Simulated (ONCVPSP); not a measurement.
# Tellurium: generating and testing an ONCV potential

Aim: build the potential from the settings below, then test how well it stands in for the atom: other configurations, scattering, ghost states and the plane-wave cutoff that it needs.

Program: ONCVPSP 4.0.1.1 (patched build). Reference atom: PBE, scalar-relativistic, spherical and spin-unpolarised. All values are calculated.

**1. Settings**

Typed settings, in words:

- element: tellurium (Te, Z = 52)
- type: optimised norm-conserving Vanderbilt (ONCV)
- frozen core: [Ar] 3d10
- valence charge: 24
- reference configuration: 4s2 4p6 4d10 5s2 5p4
- partial waves: 4s+5s: rc 1.45 bohr, ncon 4, nbas 7, qcut 6.4 1/bohr, 2 projectors; 4p+5p: rc 1.15 bohr, ncon 4, nbas 7, qcut 13 1/bohr, 2 projectors; 4d: rc 0.90 bohr, ncon 4, nbas 7, qcut 12.2 1/bohr, local; f scattering state at 0.35 Ha: rc 1.35 bohr, ncon 4, nbas 8, qcut 7.9 1/bohr, 2 projectors, debl 1.7 Ha
- local potential: the d channel
- core correction: polynomial model core, fcfact 0.15

**2. The generation run**

File Te.dat:

```
# ATOM AND REFERENCE CONFIGURATION
# atsym  z   nc   nv     iexc    psfile
  Te 52.00    6    5        4      upf
#
#   n    l    f
    1    0    2.00
    2    0    2.00
    2    1    6.00
    3    0    2.00
    3    1    6.00
    3    2   10.00
    4    0    2.00
    4    1    6.00
    4    2   10.00
    5    0    2.00
    5    1    4.00
#
# PSEUDOPOTENTIAL AND OPTIMIZATION
# lmax
    3
#
#   l,   rc,      ep,       ncon, nbas, qcut
    0    1.45    0.00    4    7    6.40
    1    1.15    0.00    4    7   13.00
    2    0.90    0.00    4    7   12.20
    3    1.35    0.35    4    8    7.90
#
# LOCAL POTENTIAL
# lloc, lpopt,  rc(5),   dvloc0
    2    5    0.90    0.00
#
# VANDERBILT-KLEINMAN-BYLANDER PROJECTORs
# l, nproj, debl
    0    2    3.30
    1    2    1.10
    2    0    3.60
    3    2    1.70
#
# MODEL CORE CHARGE
# icmod, fcfact, rcfact
    1    0.15    0.00
#
# LOG DERIVATIVE ANALYSIS
# epsh1, epsh2, depsh
   -8.00    5.00    0.04
#
# OUTPUT GRID
# rlmax, drl
    6.00    0.01
#
# TEST CONFIGURATIONS
# ncnf
    4
# nvcnf
#   n    l    f
    5
    4    0    2.00
    4    1    6.00
    4    2   10.00
    5    0    2.00
    5    1    3.00
#
    5
    4    0    2.00
    4    1    6.00
    4    2   10.00
    5    0    2.00
    5    1    2.00
#
    5
    4    0    2.00
    4    1    6.00
    4    2   10.00
    5    0    2.00
    5    1    1.00
#
    5
    4    0    2.00
    4    1    6.00
    4    2   10.00
    5    0    2.00
    5    1    0.00
#
```

The run is started by

```bash
oncvpsp.x < Te.dat > Te.out
```

The output, Te.out (without the consistency checks and plot data):

```text
ONCVPSP  (Optimized Norm-Conservinng Vanderbilt PSeudopotential)
scalar-relativistic version 4.0.1.1, modified

#   n    l    f        energy (Ha)
    1    0    2.00    -1.1623554E+03
    2    0    2.00    -1.7824669E+02
    2    1    6.00    -1.6000618E+02
    3    0    2.00    -3.5471808E+01
    3    1    6.00    -2.9543182E+01
    3    2   10.00    -2.0581524E+01
    4    0    2.00    -6.0411404E+00
    4    1    6.00    -4.2044566E+00
    4    2   10.00    -1.5307180E+00
    5    0    2.00    -5.5523108E-01
    5    1    4.00    -2.1877984E-01

Reference configufation results
  iterations    25
  all-electron total energy (Ha)   -6.79448158D+03

Begin loop to  construct optimized pseudo wave functions
and semi-local pseudopoentials for all angular momenta

Calculating optimized projector #   1

 for l=   0

    Fraction of norm inside rc  0.986892
    Optimizing pswf for qcut=   6.41 a_B^-1,  ecut=  20.56 Ha
    Residual kinetic energy error=  1.67D-04 Ha

    Energy error per electron        Cutoff
         Ha          eV             Ha
         0.01000     0.27211       10.40
         0.00100     0.02721       13.03
         0.00010     0.00272       33.17
         0.00001     0.00027       61.72

Calculating optimized projector #   2

 for l=   0

    Fraction of norm inside rc  0.170694
    Optimizing pswf for qcut=   6.41 a_B^-1,  ecut=  20.56 Ha
    Residual kinetic energy error=  1.27D-03 Ha

    Energy error per electron        Cutoff
         Ha          eV             Ha
         0.01000     0.27211        9.49
         0.00100     0.02721       22.01
         0.00010     0.00272       71.78
         0.00001     0.00027       85.38

Calculating optimized projector #   1

 for l=   1

    Fraction of norm inside rc  0.874748
    Optimizing pswf for qcut=  13.00 a_B^-1,  ecut=  84.50 Ha
    Residual kinetic energy error=  4.36D-07 Ha

    Energy error per electron        Cutoff
         Ha          eV             Ha
         0.01000     0.27211       40.55
         0.00100     0.02721       55.32
         0.00010     0.00272       65.59
         0.00001     0.00027       73.53

Calculating optimized projector #   2

 for l=   1

    Fraction of norm inside rc  0.037938
    Optimizing pswf for qcut=  13.00 a_B^-1,  ecut=  84.50 Ha
    Residual kinetic energy error=  2.11D-07 Ha

    Energy error per electron        Cutoff
         Ha          eV             Ha
         0.01000     0.27211       17.68
         0.00100     0.02721       46.61
         0.00010     0.00272       61.32
         0.00001     0.00027       71.67

Calculating optimized projector #   1

 for l=   2

    Fraction of norm inside rc  0.477459
    Optimizing pswf for qcut=  12.21 a_B^-1,  ecut=  74.48 Ha
    Residual kinetic energy error=  2.21D-05 Ha

    Energy error per electron        Cutoff
         Ha          eV             Ha
         0.01000     0.27211       43.48
         0.00100     0.02721       55.71
         0.00010     0.00272       66.80
         0.00001     0.00027      105.23

   Wellstate for l =  3  n =  4
     eigenvalue =   0.3500
     asymptotic potential =   0.8500
     half-point radius =  8.1932

   Wellstate for l =  3  n =  5
     eigenvalue =   2.0500
     asymptotic potential =   2.5500
     half-point radius =  2.9186

Calculating optimized projector #   1

 for l=   3

    Fraction of norm inside rc  0.008872
    Optimizing pswf for qcut=   7.91 a_B^-1,  ecut=  31.28 Ha
    Residual kinetic energy error=  3.94D-04 Ha

    Energy error per electron        Cutoff
         Ha          eV             Ha
         0.01000     0.27211       15.46
         0.00100     0.02721       27.16
         0.00010     0.00272       72.70
         0.00001     0.00027      140.89

Calculating optimized projector #   2

 for l=   3

    Fraction of norm inside rc  0.288815
    Optimizing pswf for qcut=   7.91 a_B^-1,  ecut=  31.28 Ha
    Residual kinetic energy error=  6.67D-02 Ha

    Energy error per electron        Cutoff
         Ha          eV             Ha
         0.01000     0.27211       39.53
         0.00100     0.02721       89.62
         0.00010     0.00272      142.26
         0.00001     0.00027      197.47

Construct Vanderbilt / Kleinmman-Bylander projectors

B matrix Hermiticity error, ll=   0
   1   2    1.2625E-03

  Orthonormal projector coefficients  1.2735E+01  2.8351E+00

B matrix Hermiticity error, ll=   1
   1   2    6.6942E-04

  Orthonormal projector coefficients  1.2263E+01  1.7117E+00

B matrix Hermiticity error, ll=   3
   1   2    3.2748E-05

  Orthonormal projector coefficients -1.6750E+01 -5.1172E+00

Model core correction analysis
  based on d2Exc/dn_idn_j

d2excae - all-electron derivatives

   -3.656223D-02   -3.352960D-02   -2.625076D-02   -2.577654D-03
   -1.508444D-03
   -3.354850D-02   -3.180907D-02   -2.609973D-02   -2.464092D-03
   -1.297581D-03
   -2.637666D-02   -2.624970D-02   -2.397906D-02   -2.620131D-03
   -9.982321D-04
   -3.040735D-03   -3.200353D-03   -3.852216D-03   -1.608397D-03
   -4.245638D-04
   -1.744758D-03   -1.682488D-03   -1.688455D-03   -6.512033D-04
   -2.043496D-04

d2excps - pseudofunction derivatives with no core correction

   -5.920350D-02   -3.539060D-02   -2.627255D-02   -5.929918D-03
   -1.991707D-03
   -3.541087D-02   -3.471667D-02   -2.860576D-02   -2.609166D-03
   -1.553567D-03
   -2.639860D-02   -2.875573D-02   -2.585841D-02   -2.575360D-03
   -1.189273D-03
   -6.395895D-03   -3.345157D-03   -3.807662D-03   -2.039253D-03
   -4.515979D-04
   -2.228057D-03   -1.938306D-03   -1.879571D-03   -6.782592D-04
   -2.261739D-04

rms 2nd derivative error    4.764476E-03

Polynomial model core charge

d2excps - pseudofunction derivatives with core correction

   -3.192945D-02   -2.913437D-02   -2.327782D-02   -2.386026D-03
   -1.405441D-03
   -2.915307D-02   -3.210906D-02   -2.720919D-02   -1.866804D-03
   -1.292459D-03
   -2.340350D-02   -2.735911D-02   -2.511322D-02   -2.225295D-03
   -1.040299D-03
   -2.848830D-03   -2.602709D-03   -3.457473D-03   -1.574307D-03
   -3.843225D-04
   -1.641588D-03   -1.677153D-03   -1.730529D-03   -6.109613D-04
   -2.026275D-04

rms 2nd derivative error    1.819286E-03

Pseudoatom total energy -269.258940

Diagnostic tests using Vanderbilt-Kleinman-Bylander pseudopotentials
  1 or more projectors used as specified by nproj input data

   l    rcore       rmatch      e in        delta e   norm test  slope test

   0   1.4565997   1.5008252  -6.0411404   0.0000079   1.0003293   1.0002869
   0   1.4565997   1.5008252  -0.5552311   0.0000047   1.0000546   1.0000383

   1   1.1535036   1.1885265  -4.2044566  -0.0000044   1.0002686   1.0002932
   1   1.1535036   1.1885265  -0.2187798   0.0000233   1.0001443   1.0001170

   2   0.9026134   0.9300187  -1.5307180   0.0000070   1.0000082   1.0000309

   3   1.3557027   1.3968647   0.3500000   0.0000341   1.0001260   1.0001260
   3   1.3557027   1.3968647   2.0500000   0.0000078   1.0002997   1.0002997

 Testing for bound ghosts
   n   l    E NL Schr. Eq   E Basis Diag.   E Cutoff

   1   0       -6.041133       -6.041095     90.39
   2   0       -0.555226       -0.537897     90.39

   2   1       -4.204461       -4.204449    168.11
   3   1       -0.218757       -0.002252    168.11

 Testing for highly-localized positive-energy ghosts
       l    <radius>/rc     E Basis Diag.   E Cutoff

Test configuration 0

   n   l     f        eae           eps        diff
   1   0  2.0000-1162.35542702
   2   0  2.0000 -178.24669001
   2   1  6.0000 -160.00617970
   3   0  2.0000  -35.47180848
   3   1  6.0000  -29.54318162
   3   2 10.0000  -20.58152409
   4   0  2.0000   -6.04114043   -6.04113257    7.86D-06
   4   1  6.0000   -4.20445660   -4.20446098   -4.38D-06
   4   2 10.0000   -1.53071796   -1.53071095    7.01D-06
   5   0  2.0000   -0.55523108   -0.55522635    4.73D-06
   5   1  4.0000   -0.21877984   -0.21875651    2.33D-05

    Total energies and differences
      AE_ref= -6.79448158D+03  AE_tst= -6.79448158D+03  dif=  0.00D+00
      PS_ref= -2.69258940D+02  PS_tst= -2.69258940D+02  dif= -2.27D-13
      PSP excitation error=  2.27D-13

Test configuration 1

   n   l     f        eae           eps        diff
   1   0  2.0000-1162.69189848
   2   0  2.0000 -178.58157394
   2   1  6.0000 -160.34125294
   3   0  2.0000  -35.80595409
   3   1  6.0000  -29.87734254
   3   2 10.0000  -20.91568308
   4   0  2.0000   -6.37386034   -6.37375270    1.08D-04
   4   1  6.0000   -4.53702394   -4.53696161    6.23D-05
   4   2 10.0000   -1.86233163   -1.86229222    3.94D-05
   5   0  2.0000   -0.86152193   -0.86149514    2.68D-05
   5   1  3.0000   -0.50283714   -0.50280061    3.65D-05

    Total energies and differences
      AE_ref= -6.79448158D+03  AE_tst= -6.79412405D+03  dif=  3.58D-01
      PS_ref= -2.69258940D+02  PS_tst= -2.68901345D+02  dif=  3.58D-01
      PSP excitation error= -6.34D-05

Test configuration 2

   n   l     f        eae           eps        diff
   1   0  2.0000-1163.08063762
   2   0  2.0000 -178.96723614
   2   1  6.0000 -160.72726474
   3   0  2.0000  -36.19016583
   3   1  6.0000  -30.26158127
   3   2 10.0000  -21.29992836
   4   0  2.0000   -6.75512185   -6.75507317    4.87D-05
   4   1  6.0000   -4.91791573   -4.91776371    1.52D-04
   4   2 10.0000   -2.24124864   -2.24114160    1.07D-04
   5   0  2.0000   -1.20225398   -1.20221251    4.15D-05
   5   1  2.0000   -0.81967105   -0.81961382    5.72D-05

    Total energies and differences
      AE_ref= -6.79448158D+03  AE_tst= -6.79346532D+03  dif=  1.02D+00
      PS_ref= -2.69258940D+02  PS_tst= -2.68242486D+02  dif=  1.02D+00
      PSP excitation error= -1.90D-04

Test configuration 3

   n   l     f        eae           eps        diff
   1   0  2.0000-1163.51337061
   2   0  2.0000 -179.39520717
   2   1  6.0000 -161.15576470
   3   0  2.0000  -36.61586663
   3   1  6.0000  -30.68732196
   3   2 10.0000  -21.72568818
   4   0  2.0000   -7.17609758   -7.17631312   -2.16D-04
   4   1  6.0000   -5.33824560   -5.33797547    2.70D-04
   4   2 10.0000   -2.65840698   -2.65818410    2.23D-04
   5   0  2.0000   -1.56894548   -1.56890259    4.29D-05
   5   1  1.0000   -1.16154976   -1.16145936    9.04D-05

    Total energies and differences
      AE_ref= -6.79448158D+03  AE_tst= -6.79247682D+03  dif=  2.00D+00
      PS_ref= -2.69258940D+02  PS_tst= -2.67253803D+02  dif=  2.01D+00
      PSP excitation error= -3.79D-04

Test configuration 4

   n   l     f        eae           eps        diff
   1   0  2.0000-1163.98523178
   2   0  2.0000 -179.86045214
   2   1  6.0000 -161.62173375
   3   0  2.0000  -37.07794824
   3   1  6.0000  -31.14945733
   3   2 10.0000  -22.18785613
   4   0  2.0000   -7.63149325   -7.63220512   -7.12D-04
   4   1  6.0000   -5.79264661   -5.79222306    4.24D-04
   4   2 10.0000   -3.10824576   -3.10784657    3.99D-04
   5   0  2.0000   -1.95649499   -1.95647282    2.22D-05

    Total energies and differences
      AE_ref= -6.79448158D+03  AE_tst= -6.79113606D+03  dif=  3.35D+00
      PS_ref= -2.69258940D+02  PS_tst= -2.65912801D+02  dif=  3.35D+00
      PSP excitation error= -6.20D-04
```

It took 6.2 s on 1 thread of Neoverse-N1, shared host.

All-electron and pseudo partial waves u(r) = r·R(r), from the program's wave files:

```csv
r (bohr),4s AE,4s PS,4p AE,4p PS
0.072,0.4895,0.2158,0.4463,0.0236
0.145,-0.0829,0.4265,-0.2324,0.0952
0.217,-0.7142,0.6185,-0.6898,0.2115
0.290,-0.6455,0.7901,-0.5801,0.3700
0.362,-0.1561,0.9309,-0.1524,0.5551
0.435,0.4210,1.0402,0.3469,0.7539
0.507,0.8836,1.1131,0.7627,0.9389
0.580,1.1850,1.1514,1.0555,1.0930
0.652,1.3249,1.1558,1.2167,1.1950
0.725,1.3438,1.1301,1.2740,1.2401
0.798,1.2794,1.0785,1.2535,1.2280
0.870,1.1682,1.0072,1.1833,1.1697
0.942,1.0347,0.9210,1.0845,1.0793
1.015,0.8940,0.8234,0.9707,0.9694
1.088,0.7589,0.7209,0.8541,0.8538
1.160,0.6369,0.6197,0.7431,0.7429
1.232,0.5289,0.5228,0.6399,0.6397
1.305,0.4342,0.4328,0.5452,0.5451
1.378,0.3538,0.3536,0.4614,0.4613
1.450,0.2875,0.2874,0.3892,0.3891
1.522,0.2325,0.2324,0.3268,0.3268
1.595,0.1866,0.1866,0.2727,0.2727
1.668,0.1494,0.1493,0.2269,0.2268
1.740,0.1195,0.1195,0.1886,0.1886
1.812,0.0954,0.0954,0.1565,0.1565
1.885,0.0757,0.0757,0.1293,0.1292
```

Densities times 4π (e/bohr³); a dash where the program caps the true core:

```csv
r (bohr),pseudo valence,true core,model core
0.072,21.27,–,334
0.217,27.19,–,291.6
0.362,41.97,333.8,167
0.507,54.68,53.13,48.15
0.652,52.12,6.582,6.582
0.798,37.6,0.7557,0.7557
0.942,22.56,0.08854,0.08854
1.088,12.27,0.01027,0.01027
1.232,6.724,0.001262,0.001262
1.378,3.888,0.0001534,0.0001534
1.522,2.484,1.97e-05,1.97e-05
1.668,1.726,2.522e-06,2.522e-06
1.812,1.287,3.504e-07,3.504e-07
```

**3. Transferability, from the output's test configurations**

Energies count from the reference configuration 4s2 4p6 4d10 5s2 5p4; the error is all-electron less pseudo.

| valence configuration | charge | ΔE all-electron (eV) | error AE − PS (meV) |
| --- | --- | --- | --- |
| 4s2 4p6 4d10 5s2 5p3 | +1 | 9.729 | -1.7 |
| 4s2 4p6 4d10 5s2 5p2 | +2 | 27.654 | -5.2 |
| 4s2 4p6 4d10 5s2 5p1 | +3 | 54.552 | -10 |
| 4s2 4p6 4d10 5s2 5p0 | +4 | 91.036 | -17 |

**4. Logarithmic derivatives**

Taken from the files of the generation run. The phase is arctan(r·R′/R) of the radial function R, unwrapped, with energies in Ha. A pole is an energy at which the radial function vanishes at the test radius. The pseudo phase is shifted by a multiple of π to meet the all-electron one at the reference energy. Levels narrower than the energy grid can be missing from the poles. The last column is the largest difference on the grid between −0.5 and +0.5 Ha.

| channel | radius (bohr) | reference (Ha) | poles AE | poles PS | window around the reference with phases within 0.05 rad (Ha) | largest difference near zero (rad) |
| --- | --- | --- | --- | --- | --- | --- |
| s | 1.47 | -0.56 | -5.83 | -5.83 | the whole range | 0.001 |
| p | 1.17 | -0.22 | -2.53 | -2.53 | the whole range | 0.000 |
| d | 0.91 | -1.53 | none | none | the whole range | 0.001 |
| f | 1.37 | 0.35 | 2.93 | 2.93 | the whole range | 0.000 |

Phases (rad) along the scan:

```csv
E (Ha),s AE,s PS,d AE,d PS
-7.96,1.275,1.275,1.001,0.993
-7.24,1.196,1.196,0.925,0.917
-6.52,0.710,0.709,0.824,0.815
-5.80,-1.584,-1.584,0.682,0.672
-5.08,-1.755,-1.755,0.481,0.471
-4.36,-1.830,-1.831,0.202,0.193
-3.64,-1.899,-1.899,-0.146,-0.152
-2.92,-1.984,-1.984,-0.495,-0.498
-2.20,-2.111,-2.112,-0.779,-0.780
-1.48,-2.339,-2.339,-0.984,-0.984
-0.76,-2.800,-2.800,-1.129,-1.129
-0.04,-3.529,-3.529,-1.234,-1.235
0.68,-4.056,-4.058,-1.313,-1.314
1.40,-4.314,-4.318,-1.374,-1.376
2.12,-4.453,-4.457,-1.423,-1.425
2.84,-4.538,-4.545,-1.464,-1.467
3.56,-4.596,-4.606,-1.498,-1.503
4.28,-4.640,-4.655,-1.529,-1.534
5.00,-4.676,-4.700,-1.557,-1.563
```

**5. Plane-wave cutoff and ghosts**

Read off the output, the cutoffs (Ha) at which the residual kinetic energy of the hardest occupied pseudo-wave falls to 1 and 0.1 mHa per electron: 56 Ha and 72 Ha.

The program's own ghost test: no bound ghost flagged; no localised positive-energy state flagged.

Cutoff (Ha) at which the first wave of each channel reaches a given error (Ha per electron):

```csv
error,s,p,d,f
1.0e-02,10.4,40.5,43.5,15.5
3.2e-03,11.7,48.6,49.7,22.1
1.0e-03,13.0,55.3,55.7,27.2
3.2e-04,14.7,60.9,61.3,32.6
1.0e-04,33.2,65.6,66.8,72.7
3.2e-05,55.4,69.6,71.9,127.4
1.0e-05,61.7,73.5,105.2,140.9
```

**6. What came out**

| quantity | value |
| --- | --- |
| cutoffs for 1 and 0.1 mHa per electron, occupied waves | 56 Ha and 72 Ha |
| bound ghosts | none found |
| GHOST(+) flags | none at low energy |
| largest test error (AE − PS) | -17 meV, for 4s2 4p6 4d10 5s2 5p0 |
| largest phase difference near zero energy, channels read | 0.001 rad |
| rms error of d²Exc/dn², without and with the model core | 4.76 and 1.82 mHa |

In words: The worst unpolarised test, 4s2 4p6 4d10 5s2 5p0, is off by 17 meV on 91.0 eV; by total energies transferability rates as good. It counts as hard, with 56 Ha needed at the looser tolerance. No bound ghost shows below the valence levels. Near zero energy the phases of the channels with partial waves agree within 0.001 rad. All of this concerns the isolated atom, not yet a solid.
